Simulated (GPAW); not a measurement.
Runs of GPAW 26.7.0 on PtSe. The structure is cubic, space group Fm-3m (No. 225). Conventional cell: a = 5.597 Å, b = 5.597 Å, c = 5.597 Å, α = 90.00°, β = 90.00°, γ = 90.00°. Pt (site symmetry m-3m) is surrounded by 6 Se at 2.80 Å. Se (site symmetry m-3m) is surrounded by 6 Pt at 2.80 Å. The cell comes from a database or a generator and needn't be the stable form of this composition.

```tsv
level	gap on the mesh (eV)	pressure (GPa)	relaxed volume (Å³/atom)
BLYP+D3(BJ)	none	-0.1	18.20
BLYP	none	0.0	(a)
BLYP+D3(op)	none	-0.1	18.64
BLYP+D3M(BJ)	none	-0.1	18.19
BLYP+D3	none	0.0	(b)
BLYP+D3(BJ)+ATM	none	-0.1	18.32
```

Alike in all rows: task relaxation of cell and atoms; potentials or basis PAW data sets generated in the run's folder for this functional, pw; no spin polarisation; cell relaxed; k mesh 8 × 8 × 8; cutoff (eV) 600; smearing fermi-dirac 0.05 eV.

**Question.** Fill in the values left out.

**Answer.** (a) 19.84; (b) 18.86.

Caveats: the real-space grid changes only in steps as the cell moves; pairwise dispersion overbinds metals, which lowers pressure and volume (some runs); the volume moved by over 15 % at a fixed basis, so the end points are rough (some runs).

A k mesh can miss the band edges, and the runs leave out spin-orbit coupling on Pt, Se.

A gap of «none» marks a metal or a gap under the smearing width.

Not every run made on this cell is shown here.

Timing: 6 timed runs behind this (inputs of 2 atoms) took 91 to 97 s of wall time each (median 95 s), on one thread of Arm Neoverse V1. For example: BLYP cell relaxation, 91 s; BLYP+D3(BJ) cell relaxation, 94 s; BLYP+D3 cell relaxation, 97 s. This isn't a like-for-like benchmark. The hosts were shared with other jobs.
